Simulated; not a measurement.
**CH4GeOSe: rigid scan of one bond length from a Python script**

How does the energy of CH4GeOSe change as one bond is stretched? Aim: a rigid scan of one bond length, for CH4GeOSe, run from a script.

All numbers are computed with the Python package of the program. Level of theory: PBE/def2-SVP.

## 1. The system

Bond lengths: C1–O2 1.378 Å, O2–Ge3 1.772 Å, C1–Se4 1.913 Å, Ge3–Se4 2.201 Å, C1–H5 1.117 Å, C1–H6 1.167 Å, Ge3–H7 1.608 Å, Ge3–H8 1.539 Å. Angles: C1–O2–Ge3 97.3°, O2–C1–Se4 108.2°, O2–C1–H5 111.0°, O2–C1–H6 109.0°, Se4–C1–H5 112.0°, Se4–C1–H6 112.5°, H5–C1–H6 104.1°, O2–Ge3–Se4 84.3°, O2–Ge3–H7 110.7°, O2–Ge3–H8 112.5°, Se4–Ge3–H7 112.3°, Se4–Ge3–H8 116.9°, H7–Ge3–H8 116.0°, C1–Se4–Ge3 70.2°.

No structure file is read: the coordinates are typed or built in the script.

## 2. The code

Contents of scan.py:

```python
# -*- coding: utf-8 -*-
"""Potential curve of CH4GeOSe along one bond."""

import logging
import sys

import dft as az
import matplotlib.pyplot as plt
import numpy as np

logging.basicConfig(stream=sys.stdout, format="%(name)s: %(message)s")
log = logging.getLogger("calc")
log.setLevel(logging.INFO)

geometry_ang = [
    ("C", (-0.7912, 0.8121, 0.1376)),
    ("O", (0.4184, 0.8235, -0.5214)),
    ("Ge", (0.8695, -0.8578, -0.1906)),
    ("Se", (-1.0424, -0.9249, 0.8978)),
    ("H", (-0.8325, 1.617, 0.9104)),
    ("H", (-1.6372, 1.0972, -0.6144)),
    ("H", (2.1362, -0.9216, 0.7973)),
    ("H", (0.9714, -1.7025, -1.4725)),
]
ch4geose = az.Crystal.molecule()
for symbol, xyz in geometry_ang:
    ch4geose = ch4geose.atom(symbol, xyz)

symbols = [site.symbol for site in ch4geose.cartesian_sites]
start = np.array([site.position_ang for site in ch4geose.cartesian_sites])
axis = (start[7] - start[2]) / np.linalg.norm(start[7] - start[2])
moving = [7]
lengths, energies = [1.31, 1.42, 1.54, 1.69, 1.92, 2.31, 2.77, 3.38], []
for length in lengths:
    xyz = start.copy()
    xyz[moving] += (length - np.linalg.norm(start[7] - start[2])) * axis
    point = az.Crystal.molecule()
    for symbol, place in zip(symbols, xyz):
        point = point.atom(symbol, place.tolist())
    model = point.calculation()
    model = model.basis(gaussian="def2-SVP").functional("PBE")
    model = model.accuracy("medium")
    model = model.scf(lower_state_search="off")
    rep = model.run().report
    energies.append(rep["free_energy_ev"])
    log.info(f"r = {length:6.3f} A  E = {energies[-1]:.5f} eV  <S^2> = {abs(rep['mean_field']['state']['spin_squared']):.3f}")

print("energy above the lowest point (eV):", [round(e - min(energies), 3) for e in energies])
plt.figure(figsize=(4.5, 3))
plt.plot(lengths, np.array(energies) - min(energies), "o-")
plt.xlabel("bond length (A)")
plt.ylabel("E - E(min) (eV)")
plt.tight_layout()
plt.savefig("scan.png", dpi=100)
```

## 3. Running it

The run is started by

```bash
> python scan.py
```

Output:

```text
calc: r =  1.310 A  E = -124976.51349 eV  <S^2> = 0.000
calc: r =  1.420 A  E = -124977.02349 eV  <S^2> = 0.000
calc: r =  1.540 A  E = -124977.19773 eV  <S^2> = 0.000
calc: r =  1.690 A  E = -124977.08906 eV  <S^2> = 0.000
calc: r =  1.920 A  E = -124976.59526 eV  <S^2> = 0.000
calc: r =  2.310 A  E = -124975.57111 eV  <S^2> = 0.000
calc: r =  2.770 A  E = -124974.56992 eV  <S^2> = 0.000
calc: r =  3.380 A  E = -124973.71246 eV  <S^2> = 0.000
energy above the lowest point (eV): [0.684, 0.174, 0.0, 0.109, 0.602, 1.627, 2.628, 3.485]
```

Wall time 19 s (1 thread of Arm Neoverse V1, shared host); peak memory 0.25 GiB.

## 4. What each run gave

One row for each of the 8 runs:

| run | distance (Å) | energy from run 3 (eV) | SCF cycles | CPU time (s) |
| --- | --- | --- | --- | --- |
| 1 | 1.31 | 0.6842 | 21 | 2.1 |
| 2 | 1.42 | 0.1742 | 22 | 2.1 |
| 3 | 1.54 | 0.0000 | 22 | 2.1 |
| 4 | 1.69 | 0.1087 | 22 | 2.1 |
| 5 | 1.92 | 0.6025 | 23 | 2.1 |
| 6 | 2.31 | 1.6266 | 22 | 2.1 |
| 7 | 2.77 | 2.6278 | 27 | 2.2 |
| 8 | 3.38 | 3.4853 | 17 | 2.8 |

## 5. Results

| quantity | value |
| --- | --- |
| runs compared | 8 |
| range of energy | 3.485 eV |
| lowest point, distance (Å) | 1.54 |

In words: The lowest point, at 1.54, lies inside the range. The ends stand 0.684 and 3.49 eV above it. The distance scanned is the script's pair 2, 7. What to keep in mind:
- The rest of the molecule is held rigid at a force-field or estimated start geometry, and the basis set is modest; single-reference methods fail as a bond breaks.
- The orbitals are restricted, so S² is zero by construction.
